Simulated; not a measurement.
# CH6GeO: rigid scan of one bond length, by script

The task is a rigid scan of one bond length, for CH6GeO.

Computed with the Python package of the program. Level of theory: r2SCAN0/def2-SVP.

## Step 1: The structure

Bond lengths: C1–O2 1.374 Å, O2–Ge3 1.772 Å, C1–H4 1.123 Å, C1–H5 1.085 Å, C1–H6 1.147 Å, Ge3–H7 1.601 Å, Ge3–H8 1.524 Å, Ge3–H9 1.602 Å. Angles: C1–O2–Ge3 105.9°, O2–C1–H4 109.7°, O2–C1–H5 115.9°, O2–C1–H6 112.6°, H4–C1–H5 102.5°, H4–C1–H6 102.7°, H5–C1–H6 112.1°, O2–Ge3–H7 110.6°, O2–Ge3–H8 111.7°, O2–Ge3–H9 111.6°, H7–Ge3–H8 106.5°, H7–Ge3–H9 107.4°, H8–Ge3–H9 108.8°.

No structure file is read: the coordinates are typed or built in the script.

## Step 2: Script

ch6geo.py

```python
# -*- coding: utf-8 -*-
import dft as az
from ase import Atoms
import matplotlib.pyplot as plt
import numpy as np

atoms = Atoms(['C', 'O', 'Ge', 'H', 'H', 'H', 'H', 'H', 'H'], positions=[
    (-0.4192, 0.8581, -0.8309),
    (-0.7895, -0.4293, -0.525),
    (0.3179, -0.9624, 0.751),
    (-1.0855, 1.2614, -1.6405),
    (0.5698, 0.977, -1.26),
    (-0.605, 1.5871, 0.0351),
    (1.8367, -0.8753, 0.252),
    (0.072, -2.4149, 1.1413),
    (0.1913, -0.048, 2.0597),
])
molecule = az.Crystal.molecule_from_ase(atoms)

symbols = [site.symbol for site in molecule.cartesian_sites]
start = np.array([site.position_ang for site in molecule.cartesian_sites])
axis = (start[2] - start[1]) / np.linalg.norm(start[2] - start[1])
moving = [2, 6, 7, 8]
lengths, energies = [1.559, 1.63, 1.701, 1.772, 1.843, 1.913, 1.984, 2.091], []
for length in lengths:
    xyz = start.copy()
    xyz[moving] += (length - np.linalg.norm(start[2] - start[1])) * axis
    point = az.Crystal.molecule()
    for symbol, xyz in zip(symbols, xyz):
        point = point.atom(symbol, xyz.tolist())
    model = (
        point.calculation()
        .basis(gaussian='def2-SVP')
        .functional('r2scan0')
    )
    r = model.run(threads=1, backend='cpu').report
    energies.append(r['free_energy_ev'])
    print(f'r = {length:6.3f} A  E = {energies[-1]:.5f} eV  <S^2> = {abs(r["mean_field"]["state"]["spin_squared"]):.3f}')

fit = np.polynomial.Polynomial.fit(lengths, np.array(energies) - min(energies), 4).convert()
roots = [r.real for r in fit.deriv().roots() if abs(r.imag) < 1e-9 and fit.deriv(2)(r.real) > 0]
r_e = min(roots, key=lambda r: abs(r - lengths[int(np.argmin(energies))]))
print(f'minimum of the fit at {r_e:.4f} A, force constant {fit.deriv(2)(r_e):.2f} eV/A^2')
plt.figure(figsize=(4.5, 3))
plt.plot(lengths, np.array(energies) - min(energies), 'o-')
plt.xlabel('bond length (A)')
plt.ylabel('E - E(min) (eV)')
plt.tight_layout()
plt.savefig('scan.png', dpi=100)
```

## Step 3: The input behind the calls

The package turns the script's settings into the engine's input (first run):

```yaml
crystal:
  periodic: [false, false, false]
  atoms:
    - { symbol: C, position_ang: [-0.4192, 0.8581, -0.8309] }
    - { symbol: O, position_ang: [-0.7895, -0.4293, -0.525] }
    - { symbol: Ge, position_ang: [0.184985294944349, -0.8984151442431213, 0.597849229139416] }
    - { symbol: H, position_ang: [-1.0855, 1.2614, -1.6405] }
    - { symbol: H, position_ang: [0.5698, 0.977, -1.26] }
    - { symbol: H, position_ang: [-0.605, 1.5871, 0.0351] }
    - { symbol: H, position_ang: [1.703785294944349, -0.8113151442431212, 0.09884922913941602] }
    - { symbol: H, position_ang: [-0.06091470505565101, -2.350915144243121, 0.988149229139416] }
    - { symbol: H, position_ang: [0.05838529494434899, 0.015984855756878774, 1.906549229139416] }
basis:
  gaussian:
    orbitals: def2-SVP
hamiltonian:
  xc: r2scan0
```

## Step 4: Launch

Command:

```sh
$ python ch6geo.py
```

What it wrote:

```text
r =  1.559 A  E = -59686.16785 eV  <S^2> = 0.000
r =  1.630 A  E = -59686.76880 eV  <S^2> = 0.000
r =  1.701 A  E = -59687.07905 eV  <S^2> = 0.000
r =  1.772 A  E = -59687.18507 eV  <S^2> = 0.000
r =  1.843 A  E = -59687.14899 eV  <S^2> = 0.000
r =  1.913 A  E = -59687.01781 eV  <S^2> = 0.000
r =  1.984 A  E = -59686.81962 eV  <S^2> = 0.000
r =  2.091 A  E = -59686.44663 eV  <S^2> = 0.000
minimum of the fit at 1.7846 A, force constant 26.43 eV/A^2
```

It took 40 s on 1 thread of Arm Neoverse V2, shared host; peak memory 0.3 GiB.

## Step 5: What changed from run to run

The engine's inputs for some of the other runs:

Run 4, against run 1:

```diff
@@ -6 +6 @@
-    - { symbol: Ge, position_ang: [0.184985294944349, -0.8984151442431213, 0.597849229139416] }
+    - { symbol: Ge, position_ang: [0.318125364106085, -0.9625084898003918, 0.7512596754554491] }
@@ -10,3 +10,3 @@
-    - { symbol: H, position_ang: [1.703785294944349, -0.8113151442431212, 0.09884922913941602] }
-    - { symbol: H, position_ang: [-0.06091470505565101, -2.350915144243121, 0.988149229139416] }
-    - { symbol: H, position_ang: [0.05838529494434899, 0.015984855756878774, 1.906549229139416] }
+    - { symbol: H, position_ang: [1.836925364106085, -0.8754084898003918, 0.2522596754554492] }
+    - { symbol: H, position_ang: [0.07222536410608497, -2.4150084898003916, 1.1415596754554491] }
+    - { symbol: H, position_ang: [0.19152536410608498, -0.04810848980039182, 2.059959675455449] }
```

Run 5, against run 1:

```diff
@@ -6 +6 @@
-    - { symbol: Ge, position_ang: [0.184985294944349, -0.8984151442431213, 0.597849229139416] }
+    - { symbol: Ge, position_ang: [0.3625053871599969, -0.9838729383194821, 0.8023964908941269] }
@@ -10,3 +10,3 @@
-    - { symbol: H, position_ang: [1.703785294944349, -0.8113151442431212, 0.09884922913941602] }
-    - { symbol: H, position_ang: [-0.06091470505565101, -2.350915144243121, 0.988149229139416] }
-    - { symbol: H, position_ang: [0.05838529494434899, 0.015984855756878774, 1.906549229139416] }
+    - { symbol: H, position_ang: [1.881305387159997, -0.896772938319482, 0.30339649089412685] }
+    - { symbol: H, position_ang: [0.11660538715999692, -2.4363729383194817, 1.1926964908941269] }
+    - { symbol: H, position_ang: [0.23590538715999693, -0.069472938319482, 2.1110964908941265] }
```

Run 6, against run 1:

```diff
@@ -6 +6 @@
-    - { symbol: Ge, position_ang: [0.184985294944349, -0.8984151442431213, 0.597849229139416] }
+    - { symbol: Ge, position_ang: [0.4062603394666708, -1.0049364791129514, 0.8528130694956402] }
@@ -10,3 +10,3 @@
-    - { symbol: H, position_ang: [1.703785294944349, -0.8113151442431212, 0.09884922913941602] }
-    - { symbol: H, position_ang: [-0.06091470505565101, -2.350915144243121, 0.988149229139416] }
-    - { symbol: H, position_ang: [0.05838529494434899, 0.015984855756878774, 1.906549229139416] }
+    - { symbol: H, position_ang: [1.9250603394666708, -0.9178364791129512, 0.3538130694956401] }
+    - { symbol: H, position_ang: [0.16036033946667075, -2.457436479112951, 1.24311306949564] }
+    - { symbol: H, position_ang: [0.27966033946667074, -0.09053647911295122, 2.16151306949564] }
```

## Step 6: The engine's runs

The 8 runs, in the order started:

```
run  distance (Å)  energy from run 4 (eV)  SCF cycles  CPU time (s)
  1          1.56                  1.0172          16             5
  2          1.63                  0.4163          16             5
  3          1.70                  0.1060          16           4.9
  4          1.77                  0.0000          16           4.8
  5          1.84                  0.0361          16           4.8
  6          1.91                  0.1673          16           4.8
  7          1.98                  0.3655          16           4.8
  8          2.09                  0.7384          16           4.8
```

## Step 7: Outcome

| quantity | value |
| --- | --- |
| bond length at the fit's minimum | 1.7846 Å |
| runs compared | 8 |
| range of energy | 1.017 eV |
| lowest point, distance (Å) | 1.77 |

The lowest point, at 1.77, lies inside the range. The ends stand 1.02 and 0.738 eV above it. The settings weren't tested for convergence. The rest of the molecule is held rigid at a force-field or estimated start geometry, and the basis set is modest; single-reference methods fail as a bond breaks.
